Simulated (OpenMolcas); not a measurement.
# Ir³⁺ among point charges: CASSCF and CASPT2 levels and susceptibility

Aim: the splitting of the states of Ir³⁺ in the field of 6 point charges, its lowest levels with spin-orbit coupling and its magnetic susceptibility.

Program: OpenMolcas 26.06. Level of theory: state-averaged CASSCF and CASPT2, spin-orbit coupling by RASSI with atomic mean-field integrals. These are calculated values, not measurements, unless marked.

### 1 The atom as given

| Quantity | Value |
| --- | --- |
| Species | Ir³⁺ (iridium, Z = 77, 74 electrons) |
| Basis | ANO-RCC-VDZP [7s6p4d2f], 59 functions |
| Scalar Hamiltonian | DKH2, point nucleus |
| Inactive shells | 1s 2s 2p 3s 3p 3d 4s 4p 4d 4f 5s 5p |
| Active space | 6 electrons in 5 orbitals (5d) |
| Some configurations of this space | 5d6 |
| Orbitals | optimised for each spin and parity, averaged over all roots |

Outer shells as boxes (Hund's rule):

5d6
```
5d [↑↓][↑ ][↑ ][↑ ][↑ ]
```

The ion sits among 6 point charges of -1.7 e arranged as a trigonal prism (D3h), 2.1 Å from the ion, with a polar angle of 39.3° against the regular 49.1°.

Each step is its own input file, run in one work folder so that later steps find the files of earlier ones. Labels, J, g values, rates, χT and fits are worked out afterwards by a script from the matrices that RASSI stores.

### 2 One- and two-electron integrals

a.inp reads:

```
&GATEWAY
Coord
1

Ir 0.0 0.0 0.0
Basis=ANO-RCC-VDZP
Group=NoSym
NoMove
AngMom=0.0 0.0 0.0
AMFI
XField
6 Angstrom 0
1.329532 0.000000 1.625529 -1.700000
-0.664766 1.151409 1.625529 -1.700000
-0.664766 -1.151409 1.625529 -1.700000
1.329532 0.000000 -1.625529 -1.700000
-0.664766 1.151409 -1.625529 -1.700000
-0.664766 -1.151409 -1.625529 -1.700000
&SEWARD
```

Started as:

```console
> OMP_NUM_THREADS=1 MOLCAS_MEM=1689 MOLCAS_PROJECT=a pymolcas a.inp > a.log
```

The log of the run:

```text
Basis set label: IR.ANO-RCC...7S6P4D2F.

      Electronic valence basis set:
      ------------------
      Associated Effective Charge  77.000000 au
      Associated Actual Charge     77.000000 au
      Nuclear Model: Point charge

      Shell  nPrim  nBasis  Cartesian Spherical Contaminant
         s      24       7        X
         p      21       6        X
         d      15       4                 X
         f      11       2                 X
                  Relativistic Douglas-Kroll-Hess integrals:
                    - DKH order of Hamiltonian: 2
                    - DKH order of Properties : 0
                  Atomic mean-field integrals
```

### 3 Reference wave functions, quintets, 5 roots

a.inp reads:

```
&RASSCF
FileOrb=start.orb
Symmetry=1
Spin=5
nActEl=6 0 0
Inactive=34
Ras2=5
CIRoot=5 5 1
SDav=5
CIMx=300
Iter=120 100
PrWF=0.3
OrbListing=Nothing
MaxOrb=0
>>> COPY $Project.JobIph JOB001
```

start.orb holds the contracted functions of the basis, ordered by shell, or the orbitals of the step before.

The log of the run, shortened:

```text
[...]
      Number of active orbitals                  5
[...]
      Spin quantum number                      2.0
[...]
      Active orbitals                            5
[...]
      Number of CSFs                             5
      Number of root(s) required                 5
[...]
      Convergence after 10 iterations
[...]
      Natural orbitals and occupation numbers for root  1
      sym 1:   2.000000   1.000000   1.000000   1.000000   1.000000
      Natural orbitals and occupation numbers for root  2
      sym 1:   1.000000   1.000000   1.000000   1.000000   2.000000
      Natural orbitals and occupation numbers for root  3
      sym 1:   1.000000   1.000000   2.000000   1.000000   1.000000
::    RASSCF root number  1 Total energy: -17816.57557957
::    RASSCF root number  2 Total energy: -17816.57557957
::    RASSCF root number  3 Total energy: -17816.53735676
::    RASSCF root number  4 Total energy: -17816.49922458
::    RASSCF root number  5 Total energy: -17816.49922456
```

### 4 CASSCF: triplets, 45 roots

a.inp reads:

```
&RASSCF
FileOrb=start.orb
Symmetry=1
Spin=3
nActEl=6 0 0
Inactive=34
Ras2=5
CIRoot=45 45 1
SDav=45
CIMx=300
Iter=120 100
PrWF=0.3
OrbListing=Nothing
MaxOrb=0
>>> COPY $Project.JobIph JOB002
```

The log of the run, shortened:

```text
[...]
      Number of active orbitals                  5
[...]
      Spin quantum number                      1.0
[...]
      Active orbitals                            5
[...]
      Number of CSFs                            45
      Number of root(s) required                45
[...]
      Convergence after  7 iterations
[...]
      Natural orbitals and occupation numbers for root  1
      sym 1:   1.938801   0.784198   1.242357   0.321294   1.713351
      Natural orbitals and occupation numbers for root  2
      sym 1:   1.938928   0.321294   1.242418   0.784198   1.713163
      Natural orbitals and occupation numbers for root  3
      sym 1:   1.705064   1.016398   0.557076   1.016398   1.705064
::    RASSCF root number  1 Total energy: -17816.52297641
::    RASSCF root number  2 Total energy: -17816.52297640
::    RASSCF root number  3 Total energy: -17816.50771449
[...]
::    RASSCF root number 27 Total energy: -17816.41532904
::    RASSCF root number 28 Total energy: -17816.41532904
::    RASSCF root number 29 Total energy: -17816.40353311
::    RASSCF root number 30 Total energy: -17816.39787095
```

### 5 CASSCF: singlets, 50 roots

a.inp reads:

```
&RASSCF
FileOrb=start.orb
Symmetry=1
Spin=1
nActEl=6 0 0
Inactive=34
Ras2=5
CIRoot=50 50 1
SDav=50
CIMx=300
Iter=120 100
PrWF=0.3
OrbListing=Nothing
MaxOrb=0
>>> COPY $Project.JobIph JOB003
```

Started as:

```console
> OMP_NUM_THREADS=1 MOLCAS_MEM=1689 MOLCAS_PROJECT=a pymolcas a.inp > a.log
```

The log of the run, shortened:

```text
[...]
      Number of active orbitals                  5
[...]
      Spin quantum number                      0.0
[...]
      Active orbitals                            5
[...]
      Number of CSFs                            50
      Number of root(s) required                50
[...]
      Convergence after  7 iterations
[...]
      Natural orbitals and occupation numbers for root  1
      sym 1:   1.879880   0.148660   0.148660   1.942921   1.879880
      Natural orbitals and occupation numbers for root  2
      sym 1:   1.939973   0.908369   1.104281   0.244600   1.802777
      Natural orbitals and occupation numbers for root  3
      sym 1:   1.940350   0.244600   1.104355   0.908369   1.802327
::    RASSCF root number  1 Total energy: -17816.50368303
::    RASSCF root number  2 Total energy: -17816.48616532
::    RASSCF root number  3 Total energy: -17816.48616531
[...]
::    RASSCF root number 27 Total energy: -17816.36815734
::    RASSCF root number 28 Total energy: -17816.35260596
::    RASSCF root number 29 Total energy: -17816.35260596
::    RASSCF root number 30 Total energy: -17816.35238913
```

### 6 RASSI: spin-orbit coupling between the states

a.inp reads:

```
&RASSI
NrOfJobIphs=3 5 45 50
1 2 3 4 5
1 2 3 4 5 6 7 8 9 10 11 12 13 14 15 16 17 18 19 20 21 22 23 24 25 26 27
28 29 30 31 32 33 34 35 36 37 38 39 40 41 42 43 44 45
1 2 3 4 5 6 7 8 9 10 11 12 13 14 15 16 17 18 19 20 21 22 23 24 25 26 27
28 29 30 31 32 33 34 35 36 37 38 39 40 41 42 43 44 45 46 47 48 49 50
IphNames
JOB001
JOB002
JOB003
EJob
SpinOrbit
DIPRint=1.0
SOCoupling=1000.0
Subsets=2
Property=9
'ANGMOM' 1 'ANGMOM' 2 'ANGMOM' 3 'MLTPL  1' 1 'MLTPL  1' 2 'MLTPL  1' 3
'AMFI' 1 'AMFI' 2 'AMFI' 3
SOProperty=3
'ANGMOM' 1 'ANGMOM' 2 'ANGMOM' 3
```

The log of the run, shortened:

```text
SPIN-FREE ENERGIES:
  (Shifted by EMIN (a.u.) =     -17816.5755795687)
 SF State       Relative EMIN(au)   Rel lowest level(eV)    D:o, cm**(-1)      L_eff
     1             0.0000000000        0.0000000000              0.0000         2.0
     2             0.0000000010        0.0000000266              0.0002         2.0
     3             0.0382228051        1.0400955140           8388.9361         1.8
     6             0.0526031591        1.4314048804          11545.0590         3.4
     7             0.0526031702        1.4314051817          11545.0614         3.4
     8             0.0678650805        1.8467029168          14894.6635         2.9
     9             0.0686421424        1.8678478492          15065.2089         4.4
    10             0.0688900294        1.8745931998          15119.6138         4.4
    51             0.0718965375        1.9564044530          15779.4661         4.8
     4             0.0763549921        2.0777251806          16757.9837         1.9
[...]
Eigenvalues of complex Hamiltonian:
   -----------------------------------
  (Shifted by EMIN (a.u.) =     -17816.5755795687)
 SO State       Relative EMIN(au)   Rel lowest level(eV)    D:o, cm**(-1)     J-value
     1            -0.0327515491        0.0000000001              0.0000         1.6
     2            -0.0327515491        0.0000000000              0.0000         1.6
     3            -0.0244430818        0.2260849143           1823.4978         2.5
     4            -0.0244245264        0.2265898320           1827.5702         2.5
     5            -0.0174474100        0.4164468417           3358.8703         2.8
     6            -0.0174474092        0.4164468619           3358.8705         2.8
     7            -0.0152689241        0.4757264620           3836.9927         2.3
     8            -0.0100975102        0.6164478044           4971.9869         2.7
     9            -0.0100975016        0.6164480366           4971.9887         2.7
    10            -0.0013140051        0.8554591529           6899.7434         1.9
    11             0.0134898621        1.2582929016          10148.8167         3.4
[...]
```

These steps took 23 s in all on 1 thread of Arm Neoverse V2, shared host.

States without spin-orbit coupling:

```tsv
state	degeneracy	E (cm-1)	free-ion L (%)
5E	2	0	D (100)
5A1	1	8389	D (100)
3E	2	11545	F (35)
3A2	1	14895	P (39)
3A2	1	15065	H (70)
3A1	1	15120	H (70)
1A1	1	15779	I (62)
5E	2	16758	D (100)
3E	2	16799	H (53)
3E	2	19516	H (50)
1E	2	19624	I (75)
3A2	1	19818	P (53)
3E	2	20710	G (55)
1A1	1	23463	G (69)
1A2	1	23467	G (69)
3E	2	23971	F (70)
3A1	1	24535	G (57)
3A2	1	25397	F (61)
3A1	1	25432	F (61)
1E	2	25884	I (59)
1E	2	26973	D (33)
3E	2	27398	G (50)
1A1	1	27525	D (41)
3E	2	28090	G (44)
```

With spin-orbit coupling:

| E (cm-1) | Degeneracy | Label | 2S+1 | g |
| --- | --- | --- | --- | --- |
| 0.0 | 2 | E | 5 | 0.00 0.00 11.73 |
| 1823 | 1 | A1 | 5 |  |
| 1828 | 1 | A2 | 5 |  |
| 3359 | 2 | E | 5 | 0.00 0.00 4.39 |
| 3837 | 1 | A1 | 5 |  |
| 4972 | 2 | E | 5 | 0.00 0.00 0.53 |
| 6900 | 1 | A2 | 5 |  |
| 10149 | 1 | A1 | 5 |  |
| 10394 | 2 | E | 5 | 0.00 0.00 6.44 |
| 10936 | 2 | E | 5 | 0.00 0.00 3.66 |
| 14083 | 1 | A1 | 3 |  |
| 14100 | 1 | A2 | 3 |  |
| 14293 | 1 | A1 | 5 |  |
| 16345 | 2 | E | 3 | 0.00 0.00 3.00 |
| 16574 | 2 | E | 5 | 0.00 0.00 6.33 |
| 18100 | 2 | E | 3 | 0.00 0.00 9.39 |
| 18857 | 1 | A1 | 3 |  |
| 18867 | 2 | E | 3 | 0.00 0.00 3.09 |
| 18879 | 1 | A2 | 3 |  |
| 19344 | 1 | A1 | 3 |  |
| 19643 | 2 | E | 5 | 0.00 0.00 5.92 |
| 19647 | 2 | E | 3 | 0.00 0.00 2.77 |
| 20217 | 1 | A2 | 3 |  |
| 20960 | 1 | A1 | 3 |  |

The table of states holds 24 of 67 computed; the rest, higher up, is left out. Labels of spin-orbit levels are those of the rotation subgroup (D3 for D3h). Principal g values are given for doublets only; a zero marks a field direction without first-order Zeeman splitting.

Powder χT (cm³ K/mol): 4.31 at 2 K, 4.31 at 5 K, 4.31 at 10 K, 4.32 at 20 K, 4.35 at 50 K, 4.39 at 100 K, 4.43 at 150 K, 4.47 at 200 K, 4.52 at 250 K, 4.56 at 300 K.

[end of part 1 of 2]
